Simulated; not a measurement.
# KH: a trial structure relaxed, part 2 of 3

The task: take a trial cell of KH to zero force and stress, then test the end with a random kick.

DFT PBE, scalar-relativistic, plane waves, PAW. Earlier steps stand in the parts before.

## (3) Rough relaxation on the coarse mesh

Contents of input.yaml:

```yaml
crystal:
  lattice:
    - [4.08533155, 0.0, 0.0]
    - [-2.04266626, 3.53800071, 0.0]
    - [0.0, 0.0, 15.0]
  atoms:
    - { symbol: K, position: [0.33333333, 0.66666667, 0.51797039] }
    - { symbol: H, position: [0.66666667, 0.33333333, 0.48202961] }
  periodic: [true, true, false]
basis:
  ecutwfc: 420
kpoints:
  mp_grid: { grid: [6, 6, 1] }
hamiltonian:
  xc: pbe
scf:
  occupations: { method: gaussian, width: 0.1 }
  lower_state_search: "off"
output:
  forces: true
  stress: true
  eigenvalues: true
relax:
  adjacent_minimum: "off"
  f_tol: 0.04
  max_steps: 70
  cell: { stress_2d_tol: 0.16 }
```

Command:

```console
> dft run input.yaml --threads 1 --pin off --max-ram 2048MiB --backend cpu --events-out ev --progress --plain --runs-dir out
```

What it wrote:

```text
Warning: crystal.periodic: the lattice vector that does not repeat stood 0.000° off the slab's normal, 15.000 Å along it as the deck builds it. The run solves the slab on a vector along the normal, 24.878 Å long, with every atom where it was (on the deck's vector they left 14.46 Å outside them, and the widest stretch free of ions among them is 0.54 Å). A fractional position that the run reports is one of the run's cell, which starts as this one, and not of the deck's: it goes into a deck with that cell's vectors. The slab on that cell runs as it stands in a deck that lists each atom with its symbol and moment, types crystal.periodic and leaves out crystal.checkpoint, crystal.saddle_side, crystal.structure_sha256, crystal.space_group, crystal.setting, crystal.reduce_to_primitive, crystal.supercell, crystal.defects and each atom's wyckoff. Where those keys changed the vectors of the plane, lay the indices of each lattice_plane and lattice_line anew on these rows. Along the normal they count this vector already. An outside_sphere can name other atoms there (type this run's as sites). In the order of the run's atom list the slab is: crystal.lattice: [[4.08533155, 0.0, 0.0], [-2.04266626, 3.53800071, 0.0], [0.0, -0.0, 24.8782234]]; position: [0.33333333, 0.6666666699999999, 0.3123034842592498]; position: [0.6666666699999999, 0.3333333299999999, 0.2906334601851031];
Warning: the atoms were moved onto the symmetric positions of the space group found under crystal.symmetry.tolerance 1.0e-5 (fractional; no operation is sought that the atoms, as they stand in a round, miss by more than twice it, and no atom is moved by as much as it), and the run uses the moved positions. Before a round's move an operation carried an atom to 4.09e-8 Å from where it should land, the largest such distance. Atom 0 (counting from 0) moved farthest, by 2.36e-8 Å; the longest move in fractions of the cell, of whichever atom, is 4.7e-4 of the tolerance, in 1 round. To run the atoms as typed, lower crystal.symmetry.tolerance until the operations that they miss are no longer found, or set crystal.symmetry.detect: false (a key that needs symmetry detection or time reversal refuses this as the deck is read). The cell that the run holds for the slab and the positions used, fractions of it, in the order of the run's atom list, to be typed as slab_cell_height_set says: crystal.lattice: [[4.0853314373115985, 2.8001488060596943e-7, 0.0], [-2.042665961155799, 3.5380006675835975, 0.0], [0.0, 0.0, 24.8782234]]; position: [0.33333333333333326, 0.6666666666666666, 0.3123034842592498]; position: [0.6666666666666666, 0.33333333333333326, 0.2906334601851031]; The lattice was moved too: crystal.lattice misses the space group found at crystal.symmetry.tolerance 1.0e-5 in a digit that the deck types, which is why this is a warning: making the lattice exact moves one of its numbers by a whole unit of that number's last typed decimal, or more. The operation that it misses by the most changes a squared length by the fraction 2.74e-7. The run uses the lattice that is a stretch of the typed one, with no rotation, onto the one that keeps every operation to a double's rounding (on a very oblique basis the stretch itself rounds by more); the deck's lattice vector that moved farthest moved by 3.02e-7 Å. To run the lattice as typed, set crystal.symmetry.tolerance under 4.15e-8, the least fraction by which an operation that the lattice misses changes a squared length (the same key also sets how far an atom may lie from its image, so lowering it can lose operations that the atoms keep only within it), or set crystal.symmetry.detect: false, as for the atoms. crystal.lattice made exact, in Å and degrees: [[4.0853314373115985, 2.8001488060596943e-7, 0.0], [-2.042665961155799, 3.5380006675835975, 0.0], [0.0, 0.0, 24.8782234]]. It is of the cell that the run set for the slab: pasted over the deck's crystal.lattice together with the atoms' positions on it (this notice's atoms.positions_frac where the atoms moved, else slab_cell_height_set's deck.positions_frac) it runs the same cell (given as lengths and angles, that cell in the form's own orientation, a rigid turn of the misfit's size from the one run here, for which a checkpoint.post_process_only pass over this run's state can be refused: where this run relaxes nothing, give such a pass this deck's own crystal.lattice, as typed; behind a relaxation, as crystal.lattice, the state's own cell, identity.cell in its checkpoint.json), and a matrix so pasted ends this notice, except on a very skew basis of the lattice, where the rounding of the pasted numbers themselves can read as a misfit: the cell is then moved again, and that move is told again. The lattice as run is in this notice's lattice.as_run_ang field (Run.prep()["deck_notices"] in Python, the deck_notice line of an events file, deck_notices of dft run --dry-run=json, or deck_notices in record.json in the deck's checkpoint.write directory).
Warning: RAYON_NUM_THREADS=1 ignored (pool sized by the plan → 1); use --threads N
crystal.periodic: the lattice vector that does not repeat stood 0.000° off the slab's normal, 15.000 Å along it as the deck builds it. The run solves the slab on a vector along the normal, 24.878 Å long, with every atom where it was (on the deck's vector they left 14.46 Å outside them, and the widest stretch free of ions among them is 0.54 Å). A fractional position that the run reports is one of the run's cell, which starts as this one, and not of the deck's: it goes into a deck with that cell's vectors. The slab on that cell runs as it stands in a deck that lists each atom with its symbol and moment, types crystal.periodic and leaves out crystal.checkpoint, crystal.saddle_side, crystal.structure_sha256, crystal.space_group, crystal.setting, crystal.reduce_to_primitive, crystal.supercell, crystal.defects and each atom's wyckoff. Where those keys changed the vectors of the plane, lay the indices of each lattice_plane and lattice_line anew on these rows. Along the normal they count this vector already. An outside_sphere can name other atoms there (type this run's as sites). In the order of the run's atom list the slab is: crystal.lattice: [[4.08533155, 0.0, 0.0], [-2.04266626, 3.53800071, 0.0], [0.0, -0.0, 24.8782234]]; position: [0.33333333, 0.6666666699999999, 0.3123034842592498]; position: [0.6666666699999999, 0.3333333299999999, 0.2906334601851031];
Engine: dft, aarch64-unknown-linux-gnu
Pseudopotentials: kind: paw
Pseudopotential: K, paw, valence charge 9, recommended cutoff 420 eV (normal), K.paw
Pseudopotential: H, paw, valence charge 1, recommended cutoff 420 eV (normal), H.paw
Functional definition: PBE
  parameter kappa = 0.804
  parameter beta = 0.06672455060314922
  exchange = pbe_x(kappa = kappa, mu = beta*pi^2/3)
  correlation = pbe_c(beta = beta)
Crystal: 2 atoms, lattice volume = 359.588 Å³
Basis set: ecut = 420 eV, 6983 PW (Γ), exchange–correlation on 60×60×360 points (8 copies of the dense FFT grid, shifted against one another)
Bands: 9, of which v1, the nominal top of the filled ones, is band 5 counted from 1 (4 counted from 0)
Symmetry: 6 space group operations
Space group: P3m1 (ITA 156), of the structure as read, at distance tolerance 7.1e-5 Å
k-points: 7 of 36 (time reversal used)
Non-local potential: K, projectors of the file, l = 0: 3, l = 1: 2, l = 2: 2
Non-local potential: H, projectors of the file, l = 0: 2, l = 1: 1
PAW form: soft (Blöchl's): semilocal exchange-correlation on the pseudo side does not see the compensation charge
PAW one-centre angular grid: K, 110 points (default); XC on 64 Gauss nodes
PAW one-centre angular grid: H, 110 points (default); XC on 64 Gauss nodes
Initial density: superposition of atomic densities (neutral atoms: chi_scale 0, normalization atom), corrected by the library's trained network
Initial wavefunctions: pseudopotential atomic-orbital guess
Functional: x = pbe(κ = 0.804, μ = 0.2195149727645171), c = pbe(β = 0.06672455060314922)
SCF iter   1: F=—  HF=-1553.518259 eV  |F-HF|=—  |Δ(HF+E_count)|=         —  Δρ=1.11e-3  dr2=2.50e-2  ethr=1.77e-3  ⟨swp⟩=7.0  Hψ=556  notcnv=0
preconditioner: auto → none  [insulator: Δε(μ)=1.843 eV  Ē_g=4.799 eV  σ=0.100 eV  W_gap=1.00  n_scr=10 (ndim 8)  ℏωp=2.8 eV  f_vac=0.794  D(μ)=0.00/eV (n_scr^D=0)  ε∞_Penn≈1.3]
SCF iter   2: F=—  HF=-1553.516433 eV  |F-HF|=—  |Δ(HF+E_count)|=   1.83e-3  Δρ=8.24e-4  dr2=7.04e-3  ethr=2.50e-4  ⟨swp⟩=2.1  Hψ=174  notcnv=0
SCF iter   3: F=—  HF=-1553.515279 eV  |F-HF|=—  |Δ(HF+E_count)|=   1.15e-3  Δρ=2.18e-4  dr2=4.07e-4  ethr=7.04e-5  ⟨swp⟩=2.0  Hψ=91  notcnv=0
SCF iter   4: F=—  HF=-1553.515959 eV  |F-HF|=—  |Δ(HF+E_count)|=   6.80e-4  Δρ=5.10e-5  dr2=1.41e-5  ethr=4.07e-6  ⟨swp⟩=2.0  Hψ=95  notcnv=0
SCF iter   5: F=—  HF=-1553.515979 eV  |F-HF|=—  |Δ(HF+E_count)|=   1.94e-5  Δρ=1.04e-5  dr2=4.80e-7  ethr=1.41e-7  ⟨swp⟩=2.3  Hψ=93  notcnv=0
iter 6 did not close the SCF: its close was put off until two iterations running show no level that it waits for move by more than its bar (scf_convergence_deferred on its scf_iter line)
SCF iter   6: F=-1553.515980 eV  HF=-1553.515980 eV  |F-HF|=1.14e-7  |Δ(HF+E_count)|=   8.30e-7  Δρ=3.25e-6  dr2=3.71e-8  ethr=1.00e-9  ⟨swp⟩=10.4  Hψ=438  notcnv=0
SCF iter   7: F=-1553.515980 eV  HF=-1553.515980 eV  |F-HF|=5.65e-10  |Δ(HF+E_count)|=   1.31e-7  Δρ=5.62e-7  dr2=1.30e-9  ethr=3.71e-10  ⟨swp⟩=3.4  Hψ=300  notcnv=0
SCF 1 converged in 7 iterations: F = -1553.515980 eV  dr2 = 1.30e-9
relax step   1: F+E_penalty+E_count = -1553.51597976 eV  Δ(F+E_penalty+E_count) = +0.000e0 eV  max|allowed force component| = 3.464e-1 eV/Å  Δτ_max = 0.0000 Å  P = +1.479 N/m  Ω = 359.588 Å³  fix = [c, alpha, beta]  reactions: c +0.000 N/m  (7 SCF iters, dr2 threshold 1.00e-7 eV, accepted)
Crystal: 2 atoms, lattice volume = 369.841 Å³
Basis set: ecut = 420 eV, 7091 PW (Γ), exchange–correlation on 60×60×360 points (8 copies of the dense FFT grid, shifted against one another)
Initial density: handed on by an earlier stage of this run
Initial wavefunctions: those handed on with the density
iter 1 solved again at ethr=1.73e-3 eV; its pass at ethr=3.10e-3 eV (dr2=1.73e-1 eV) is discarded
SCF iter   1: F=—  HF=-1553.683682 eV  |F-HF|=—  |Δ(HF+E_count)|=         —  Δρ=4.10e-3  dr2=1.71e-1  ethr=1.73e-3  ⟨swp⟩=1.0  Hψ=655  notcnv=0
preconditioner: auto → none  [insulator: Δε(μ)=2.368 eV  Ē_g=4.852 eV  σ=0.100 eV  W_gap=1.00  n_scr=10 (ndim 8)  ℏωp=2.7 eV  f_vac=0.813  D(μ)=0.00/eV (n_scr^D=0)  ε∞_Penn≈1.3]
SCF iter   2: F=—  HF=-1553.638882 eV  |F-HF|=—  |Δ(HF+E_count)|=   4.48e-2  Δρ=1.73e-3  dr2=1.51e-2  ethr=1.71e-3  ⟨swp⟩=3.7  Hψ=220  notcnv=0
SCF iter   3: F=—  HF=-1553.636467 eV  |F-HF|=—  |Δ(HF+E_count)|=   2.42e-3  Δρ=7.53e-4  dr2=1.69e-3  ethr=1.51e-4  ⟨swp⟩=2.0  Hψ=120  notcnv=0
SCF iter   4: F=—  HF=-1553.637247 eV  |F-HF|=—  |Δ(HF+E_count)|=   7.80e-4  Δρ=3.13e-4  dr2=2.86e-4  ethr=1.69e-5  ⟨swp⟩=2.0  Hψ=88  notcnv=0
SCF iter   5: F=—  HF=-1553.637438 eV  |F-HF|=—  |Δ(HF+E_count)|=   1.91e-4  Δρ=6.58e-5  dr2=9.98e-6  ethr=2.86e-6  ⟨swp⟩=2.0  Hψ=82  notcnv=0
SCF iter   6: F=—  HF=-1553.637449 eV  |F-HF|=—  |Δ(HF+E_count)|=   1.04e-5  Δρ=7.74e-6  dr2=1.15e-7  ethr=2.00e-9  ⟨swp⟩=11.6  Hψ=528  notcnv=0
iter 7 did not close the SCF: its close was put off until two iterations running show no level that it waits for move by more than its bar (scf_convergence_deferred on its scf_iter line)
SCF iter   7: F=-1553.637449 eV  HF=-1553.637449 eV  |F-HF|=4.93e-9  |Δ(HF+E_count)|=   1.34e-7  Δρ=1.44e-6  dr2=3.55e-9  ethr=1.15e-9  ⟨swp⟩=3.6  Hψ=300  notcnv=0
SCF iter   8: F=-1553.637449 eV  HF=-1553.637449 eV  |F-HF|=5.91e-12  |Δ(HF+E_count)|=   5.42e-9  Δρ=1.50e-7  dr2=8.20e-11  ethr=3.55e-11  ⟨swp⟩=2.3  Hψ=196  notcnv=0
SCF 2 converged in 8 iterations: F = -1553.637449 eV  dr2 = 8.20e-11
relax step   2: F+E_penalty+E_count = -1553.63744902 eV  Δ(F+E_penalty+E_count) = -1.215e-1 eV  max|allowed force component| = 9.157e-2 eV/Å  Δτ_max = 0.1949 Å  P = +1.437 N/m  Ω = 369.841 Å³  energy of the carried Pulay correction = -3.191e-4 eV  fix = [c, alpha, beta]  reactions: c +0.000 N/m  (8 SCF iters, dr2 threshold 2.00e-7 eV, accepted)
Crystal: 2 atoms, lattice volume = 397.257 Å³
Basis set: ecut = 420 eV, 7709 PW (Γ), exchange–correlation on 60×60×360 points (8 copies of the dense FFT grid, shifted against one another)
iter 1 solved again at ethr=1.12e-3 eV; its pass at ethr=3.10e-3 eV (dr2=1.12e-1 eV) is discarded
SCF iter   1: F=—  HF=-1553.735608 eV  |F-HF|=—  |Δ(HF+E_count)|=         —  Δρ=3.31e-3  dr2=1.12e-1  ethr=1.12e-3  ⟨swp⟩=1.0  Hψ=635  notcnv=0
preconditioner: auto → none  [insulator: Δε(μ)=2.790 eV  Ē_g=4.801 eV  σ=0.100 eV  W_gap=1.00  n_scr=10 (ndim 8)  ℏωp=2.6 eV  f_vac=0.823  D(μ)=0.00/eV (n_scr^D=0)  ε∞_Penn≈1.3]
SCF iter   2: F=—  HF=-1553.707152 eV  |F-HF|=—  |Δ(HF+E_count)|=   2.85e-2  Δρ=1.18e-3  dr2=7.32e-3  ethr=1.12e-3  ⟨swp⟩=3.1  Hψ=166  notcnv=0
SCF iter   3: F=—  HF=-1553.707173 eV  |F-HF|=—  |Δ(HF+E_count)|=   2.08e-5  Δρ=5.45e-4  dr2=9.63e-4  ethr=7.32e-5  ⟨swp⟩=2.0  Hψ=113  notcnv=0
SCF iter   4: F=—  HF=-1553.707700 eV  |F-HF|=—  |Δ(HF+E_count)|=   5.27e-4  Δρ=1.82e-4  dr2=8.15e-5  ethr=9.63e-6  ⟨swp⟩=2.0  Hψ=109  notcnv=0
SCF iter   5: F=—  HF=-1553.707800 eV  |F-HF|=—  |Δ(HF+E_count)|=   1.00e-4  Δρ=2.31e-5  dr2=1.84e-6  ethr=8.15e-7  ⟨swp⟩=2.0  Hψ=72  notcnv=0
iter 6 did not close the SCF: its close was put off until two iterations running show no level that it waits for move by more than its bar (scf_convergence_deferred on its scf_iter line)
SCF iter   6: F=-1553.707801 eV  HF=-1553.707801 eV  |F-HF|=4.59e-8  |Δ(HF+E_count)|=   3.27e-7  Δρ=4.84e-6  dr2=6.03e-8  ethr=2.00e-9  ⟨swp⟩=11.9  Hψ=512  notcnv=0
iter 7 did not close the SCF: its close was put off until two iterations running show no level that it waits for move by more than its bar (scf_convergence_deferred on its scf_iter line)
SCF iter   7: F=-1553.707801 eV  HF=-1553.707801 eV  |F-HF|=4.33e-10  |Δ(HF+E_count)|=   5.44e-8  Δρ=4.05e-7  dr2=1.17e-9  ethr=6.03e-10  ⟨swp⟩=2.0  Hψ=225  notcnv=0
SCF iter   8: F=-1553.707801 eV  HF=-1553.707801 eV  |F-HF|=5.46e-11  |Δ(HF+E_count)|=  8.28e-10  Δρ=8.30e-8  dr2=1.95e-11  ethr=1.17e-11  ⟨swp⟩=1.0  Hψ=167  notcnv=0
SCF 3 converged in 8 iterations: F = -1553.707801 eV  dr2 = 1.95e-11
relax step   3: F+E_penalty+E_count = -1553.70780070 eV  Δ(F+E_penalty+E_count) = -7.035e-2 eV  max|allowed force component| = 9.798e-2 eV/Å  Δτ_max = 0.1403 Å  P = +0.628 N/m  Ω = 397.257 Å³  energy of the carried Pulay correction = -1.130e-3 eV  fix = [c, alpha, beta]  reactions: c +0.000 N/m  (8 SCF iters, dr2 threshold 2.00e-7 eV, accepted)
[... 13 lines left out ...]
relax step   4: F+E_penalty+E_count = -1553.73331868 eV  Δ(F+E_penalty+E_count) = -2.552e-2 eV  max|allowed force component| = 6.854e-2 eV/Å  Δτ_max = 0.0240 Å  P = +0.075 N/m  Ω = 423.498 Å³  energy of the carried Pulay correction = -1.853e-3 eV  fix = [c, alpha, beta]  reactions: c +0.000 N/m  (7 SCF iters, dr2 threshold 2.00e-7 eV, accepted)
[... 11 lines left out ...]
relax step   5: F+E_penalty+E_count = -1553.73648078 eV  Δ(F+E_penalty+E_count) = -3.162e-3 eV  max|allowed force component| = 3.424e-3 eV/Å  Δτ_max = 0.0437 Å  P = +0.002 N/m  Ω = 427.813 Å³  energy of the carried Pulay correction = -1.967e-3 eV  fix = [c, alpha, beta]  reactions: c +0.000 N/m  (6 SCF iters, dr2 threshold 2.00e-7 eV, accepted)
Initial wavefunctions: pseudopotential atomic-orbital guess (no wavefunctions were taken with the density)
iter 1 solved again at ethr=1.68e-7 eV; its pass at ethr=3.10e-3 eV (dr2=1.68e-5 eV) is discarded
SCF iter   1: F=—  HF=-1553.737581 eV  |F-HF|=—  |Δ(HF+E_count)|=         —  Δρ=1.48e-4  dr2=7.71e-6  ethr=1.68e-7  ⟨swp⟩=4.9  Hψ=800  notcnv=0
preconditioner: auto → none  [insulator: Δε(μ)=2.967 eV  Ē_g=4.881 eV  σ=0.100 eV  W_gap=1.00  n_scr=10 (ndim 8)  ℏωp=2.5 eV  f_vac=0.816  D(μ)=0.00/eV (n_scr^D=0)  ε∞_Penn≈1.3]
SCF iter   2: F=—  HF=-1553.739200 eV  |F-HF|=—  |Δ(HF+E_count)|=   1.62e-3  Δρ=7.57e-5  dr2=2.22e-6  ethr=7.71e-8  ⟨swp⟩=3.0  Hψ=85  notcnv=0
SCF iter   3: F=—  HF=-1553.739907 eV  |F-HF|=—  |Δ(HF+E_count)|=   7.07e-4  Δρ=9.76e-6  dr2=4.65e-7  ethr=2.22e-8  ⟨swp⟩=3.0  Hψ=90  notcnv=0
SCF iter   4: F=—  HF=-1553.739946 eV  |F-HF|=—  |Δ(HF+E_count)|=   3.98e-5  Δρ=3.48e-6  dr2=1.60e-8  ethr=4.65e-9  ⟨swp⟩=2.0  Hψ=70  notcnv=0
SCF iter   5: F=—  HF=-1553.739949 eV  |F-HF|=—  |Δ(HF+E_count)|=   2.09e-6  Δρ=3.80e-7  dr2=1.20e-9  ethr=1.60e-10  ⟨swp⟩=3.0  Hψ=91  notcnv=0
iter 6 met the thresholds in force, and the SCF goes on: an eigenvalue changes by 1.21 meV, over its tolerance of 1.01 meV (output.eigenvalues, Limitations)
SCF iter   6: F=-1553.739949 eV  HF=-1553.739949 eV  |F-HF|=5.27e-8  |Δ(HF+E_count)|=   9.31e-9  Δρ=1.43e-7  dr2=3.81e-11  ethr=1.84e-12  ⟨swp⟩=9.1  Hψ=386  notcnv=0
iter 7 met the thresholds in force, and the SCF goes on: an eigenvalue changes by 1.51 meV, over its tolerance of 1.00 meV (output.eigenvalues, Limitations)
SCF iter   7: F=-1553.739949 eV  HF=-1553.739949 eV  |F-HF|=1.03e-8  |Δ(HF+E_count)|=   4.24e-8  Δρ=4.63e-8  dr2=2.58e-12  ethr=1.00e-12  ⟨swp⟩=3.4  Hψ=285  notcnv=0
Mixer restart at iter 7: flushing history
SCF iter   8: F=-1553.739949 eV  HF=-1553.739949 eV  |F-HF|=4.55e-13  |Δ(HF+E_count)|=   1.04e-8  Δρ=9.98e-9  dr2=7.07e-13  ethr=1.00e-12  ⟨swp⟩=3.0  Hψ=255  notcnv=0
SCF 6 converged in 8 iterations: F = -1553.739949 eV  dr2 = 7.07e-13
relax step   6: F+E_penalty+E_count = -1553.73994861 eV  Δ(F+E_penalty+E_count) = -3.468e-3 eV  max|allowed force component| = 3.402e-3 eV/Å  Δτ_max = 0.0000 Å  P = +0.022 N/m  Ω = 427.813 Å³  fix = [c, alpha, beta]  reactions: c +0.000 N/m  stress off target by 2.21e-2 N/m on what of the cell is left free  SCF on the basis re-selected at this cell (its energy is not comparable with the rows above)  (8 SCF iters)
basis re-selected at this cell: Δ(F+E_penalty+E_count) = -3.468e-3 eV, ΔP = +0.020 N/m vs the last step (what re-selecting the basis moved, of the pressure what is left beyond the Pulay correction that the steps carried, after the strain that the cell walked since its last selection, with what the two solves' SCF thresholds leave and, on support functions, any second-order correction that the steps lacked; it is no measure of the basis error at this ecutwfc). This SCF's stress stands 2.21e-2 N/m from its target on what of the cell is left free (relax.cell.stress_2d_tol is 1.60e-1 N/m) and its largest allowed force component is 3.40e-3 eV/Å (relax.f_tol is 4.00e-2 eV/Å): within both
SCF converged after 8 iterations
an eigenvalue changed by more than its tolerance at an iteration that met the thresholds in force, so the SCF went on 2 times, its first undamped step at iteration 7: the last check found none over its tolerance
Free energy (F): -1553.739949 eV
Harris-Foulkes:  -1553.739949 eV  (|F-HF|=4.55e-13)
Internal energy: -1553.739949 eV  (E = F + TS)
E sigma→0 (E₀):  -1553.739949 eV
Fermi energy:    -2.339701 eV
--- Per-component energies (eV) ---
  E_band       = -175.527461
  E_kinetic    = 266.644254
  E_local      = -3632.057918  (includes V_loc(G=0)·N_el)
  E_nonlocal   = 14.057383
  E_hartree    = 1690.600370
  E_xc         = -143.778138
  E_vxc        = -175.953803  (∫ρ·V_xc dr)
  E_paw        = -782.276287  (= ΣΔE_a)
  E_vpaw       = -29.417005  (= ΣTr[D̂ρ^β])
  E_aug_tail   = -0.001112  (compensation charges beyond the density's cutoff)
  E_ewald      = 1033.071501
  E_smearing   = -0.000000  (= −TS)
  E_closure    = -0.000000  (closes the sum)
  Σ components = -1553.739949   (vs F -1553.739949, Δ=0.00e0)
--- Forces (eV/Å), atoms counted from 1 ---
  atom   1  K      0.00000000     0.00000000    -0.00340246
  atom   2  H      0.00000000     0.00000000     0.00340210
  max |Σ_I F_I| component: 3.62e-7 eV/Å
--- 2D stress c σ (N/m, compression-positive) ---
        0.022051      -0.000000       0.000000
       -0.000000       0.022051       0.000000
        0.000000       0.000000       0.000000
  P = ½ c Tr σ = 0.0221 N/m
--- Band table (eV; the first three rows and the last of 7) ---
  k-point 0: bands = ["-33.2708", "-16.8993", "-16.6651", "-16.6651", "-4.8452", "-0.8456 (-0.8460°)", "-0.5211 (-0.5226°)", "0.4148", "0.4649"]
  k-point 1: bands = ["-33.2693", "-16.8962", "-16.6928", "-16.6707", "-4.6356", "-0.6054 (-0.6057°)", "-0.3371 (-0.3380°)", "0.6744", "0.6927"]
  k-point 2: bands = ["-33.2663", "-16.8900", "-16.7474", "-16.6820", "-4.1823", "-0.0144 (-0.0145°)", "0.0901 (0.0900°)", "1.1943", "1.4618"]
  k-point 6: bands = ["-33.2640", "-16.8854", "-16.7504", "-16.7281", "-3.8361", "0.7635", "1.2976", "1.4771", "1.8270"]
  ° read free of the cell's end (the report's vacuum.weakly_bound_levels)
--- Relaxed structure (5 steps of the walk, 5 accepted, 1 SCFs on fresh bases) ---
  F+E_penalty+E_count = -1553.73994861 eV   max|allowed force component| = 3.402e-3 eV/Å   (the final SCF, on the basis selected at the relaxed cell)
  cell:  # Å, volume = 427.8133 Å³
    - [4.456071384054823, 3.0542596497320663e-7, -2.5439002018440288e-82]
    - [-2.2280359565340557, 3.8590708669553773, -1.2510496787438505e-82]
    - [-1.5491451191210443e-81, -1.7741023625173372e-81, 24.8782234]
  atoms:
    - { symbol: K, position: [0.3333333333333332, 0.6666666666666665, 0.30155058778931926] }
    - { symbol: H, position: [0.6666666666666664, 0.3333333333333332, 0.3013863566550336] }
```

Wall time 19 s (1 thread of Arm Neoverse V2, shared host); peak memory 0.42 GiB.

Step by step:

| step | energy from step 1 (eV/cell) | largest force component (eV/Å) | area (Å²) |
| --- | --- | --- | --- |
| 1 | 0.0000 | 0.3464 | 14.454 |
| 2 | -0.1215 | 0.0916 | 14.866 |
| 3 | -0.1918 | 0.0980 | 15.968 |
| 4 | -0.2173 | 0.0685 | 17.023 |
| 5 | -0.2205 | 0.0034 | 17.196 |
| 6 | -0.2240 | 0.0034 | 17.196 |

Step 1 is the start. The plane-wave basis is chosen anew at step 6, where the geometry repeats and the energy can jump. The program itself set the box along c to 24.9 Å, to cut off the images.

|  | before | after |
| --- | --- | --- |
| a (Å) | 4.085 | 4.456 |
| b (Å) | 4.085 | 4.456 |
| γ (°) | 120.0 | 120.0 |
| area (Å²/atom) | 7.23 | 8.60 |
| thickness between outermost nuclei (Å) | 0.54 | 0.00 |
| shortest distance (Å) | 2.419 | 2.573 |
| layer group | p3m1 (No. 69) | p-6m2 (No. 78) |

[end of part 2 of 3]
